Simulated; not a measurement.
# LuSiN2: a trial structure relaxed, part 3 of 3

Where does this trial cell of LuSiN2 go when cell and atoms are let free?

DFT PBE, scalar-relativistic, plane waves, PAW. Earlier steps stand in the parts before.

### 4 Another rough relaxation

The end of the coarse run is made exact in the group found at a tolerance of 0.06 Å and reduced to its primitive cell.

input.yaml

```yaml
crystal:
  lattice:
    - [3.9172043527, 0.0, 0.0]
    - [0.0, 3.9172043527, 0.0]
    - [0.0, 0.0, 2.8959817995]
  atoms:
    - { symbol: Lu, position: [0.0, 0.0, 0.0] }
    - { symbol: Si, position: [0.5, 0.5, 0.0] }
    - { symbol: "N", position: [0.0, 0.5, 0.5] }
    - { symbol: "N", position: [0.5, 0.0, 0.5] }
basis:
  ecutwfc: 420
kpoints:
  mp_grid: { grid: [4, 4, 6] }
hamiltonian:
  xc: pbe
scf:
  occupations: { method: gaussian, width: 0.1 }
  lower_state_search: "off"
output:
  forces: true
  stress: true
  eigenvalues: true
relax:
  adjacent_minimum: "off"
  f_tol: 0.04
  max_steps: 70
  cell: { stress_tol: 0.4 }
```

Command:

```
> dft run input.yaml --threads 1 --pin off --max-ram 2560MiB --backend cpu --events-out ev --progress --plain --runs-dir out
```

Log (excerpt; [...] marks lines left out):

```text
[...]
relax step   4: F+E_penalty+E_count = -16135.66928590 eV  Δ(F+E_penalty+E_count) = -2.341e-4 eV  max|allowed force component| = 3.994e-29 eV/Å  Δτ_max = 0.0000 Å  P = -0.000 GPa  Ω = 44.474 Å³  stress off target by 1.77e-1 GPa  SCF on the basis re-selected at this cell (its energy is not [...]
SCF converged after 6 iterations
Free energy (F): -16135.669286 eV
[...]
E sigma→0 (E₀):  -16135.665508 eV
[...]
  cell:  # Å, volume = 44.4741 Å³
    - [3.937993221073888, 0.0, 0.0]
    - [0.0, 3.937993221073888, 0.0]
    - [0.0, 0.0, 2.8678543458218906]
  atoms:
    - { symbol: Lu, position: [3.000850210972675e-38, 3.1508927215213086e-38, 0.0] }
    - { symbol: Si, position: [0.5, 0.5, 0.0] }
    - { symbol: N, position: [3.000850210972675e-38, 0.5, 0.5] }
    - { symbol: N, position: [0.5, -4.501275316459013e-39, 0.5] }
```

It took 5.2 s on 1 thread of Intel Xeon 6975P-C (Granite Rapids), shared host; peak memory 0.41 GiB.

### 5 Full relaxation

The end of the coarse run is made exact in the group found at a tolerance of 0.06 Å and reduced to its primitive cell.

input.yaml

```yaml
crystal:
  lattice:
    - [3.9379932211, 0.0, 0.0]
    - [0.0, 3.9379932211, 0.0]
    - [0.0, 0.0, 2.8678543458]
  atoms:
    - { symbol: Lu, position: [0.0, 0.0, 0.0] }
    - { symbol: Si, position: [0.5, 0.5, 0.0] }
    - { symbol: "N", position: [0.0, 0.5, 0.5] }
    - { symbol: "N", position: [0.5, 0.0, 0.5] }
basis:
  ecutwfc: 420
kpoints:
  mp_grid: { grid: [12, 12, 16] }
hamiltonian:
  xc: pbe
scf:
  occupations: { method: gaussian, width: 0.1 }
output:
  forces: true
  stress: true
  eigenvalues: true
relax:
  adjacent_minimum: "off"
  f_tol: 0.01
  max_steps: 80
  cell: { stress_tol: 0.05 }
```

Command:

```
> dft run input.yaml --threads 1 --pin off --max-ram 2560MiB --backend cpu --events-out ev --progress --plain --runs-dir out
```

Log (excerpt; [...] marks lines left out):

```text
Warning: RAYON_NUM_THREADS=1 ignored (pool sized by the plan → 1); use --threads N
[...]
[... 5 set-up lines as earlier in the session ...]
[...]
Crystal: 4 atoms, lattice volume = 44.474 Å³
[...]
  F+E_penalty+E_count = -16135.67137407 eV   max|allowed force component| = 3.254e-30 eV/Å   (the final SCF, on the basis selected at the relaxed cell)
  cell:  # Å, volume = 44.4820 Å³
    - [3.9319334785915294, 0.0, 0.0]
    - [0.0, 3.9319334785915294, 0.0]
    - [0.0, 0.0, 2.877211524247789]
  atoms:
    - { symbol: Lu, position: [0.0, -1.8656303553989113e-40, 0.0] }
    - { symbol: Si, position: [0.5, 0.5, 0.0] }
    - { symbol: N, position: [-5.970017137276516e-39, 0.5, 0.5] }
    - { symbol: N, position: [0.5, 5.596891066196734e-40, 0.5] }
```

Run time: 40 s. Hardware: 1 thread of Intel Xeon 6975P-C (Granite Rapids), shared host; peak memory 0.59 GiB.

Step by step:

```csv
step,E - E(step 1) (eV/cell),largest force component (eV/Å),pressure (GPa),volume (Å³)
1,0.0000,0.0000,0.02,44.47
2,0.0031,0.0000,0.03,44.48
3,-0.0010,0.0000,-0.01,44.48
4,-0.0010,0.0000,0.00,44.48
```

Step 1 is the start. Step 4 repeats the geometry before it on a plane-wave basis chosen anew for that cell, so its energy need not be comparable with the rows above. Step 2 was tried and not accepted.

|  | before | after | change |
| --- | --- | --- | --- |
| a (Å) | 3.938 | 3.932 | -0.2 % |
| b (Å) | 3.938 | 3.932 | -0.2 % |
| c (Å) | 2.868 | 2.877 | +0.3 % |
| volume (Å³/atom) | 11.12 | 11.12 | 0.0 % |
| shortest distance (Å) | 2.436 | 2.436 | 0.0 % |
| space group (0.01 Å) | P4/mmm | P4/mmm | same |

The run keeps the 16 symmetry operations of the start, so it could not have lowered the symmetry.

### 6 Results

This closing draws on all 3 parts. Changes of volume or cell count from the first structure of part 1.

| quantity | value |
| --- | --- |
| symmetry at the end (tolerance 0.05 Å) | space group P4/mmm (No. 123) |
| conventional cell | a = 3.932 Å, b = 3.932 Å, c = 2.877 Å, α = 90.00°, β = 90.00°, γ = 90.00° |
| volume | 11.12 Å³/atom |
| energy over the elements (uncorrected; H, N, O, F and Cl as molecules) | +0.15 eV/atom |
| gap on the mesh | none (metal) |

**Reading.** The symmetry goes from space group Cmmm (No. 65) to space group P4/mmm (No. 123), and the volume per atom shrinks by 26.8 % from the first guess. The formation energy is positive, so the separate elements lie lower. No finished test with a distortion of lower symmetry is shown, so the end may be a saddle point. Spin-orbit coupling is left out for Lu. The final runs have no spin polarisation, so no magnetic state was tried and one may lie lower.
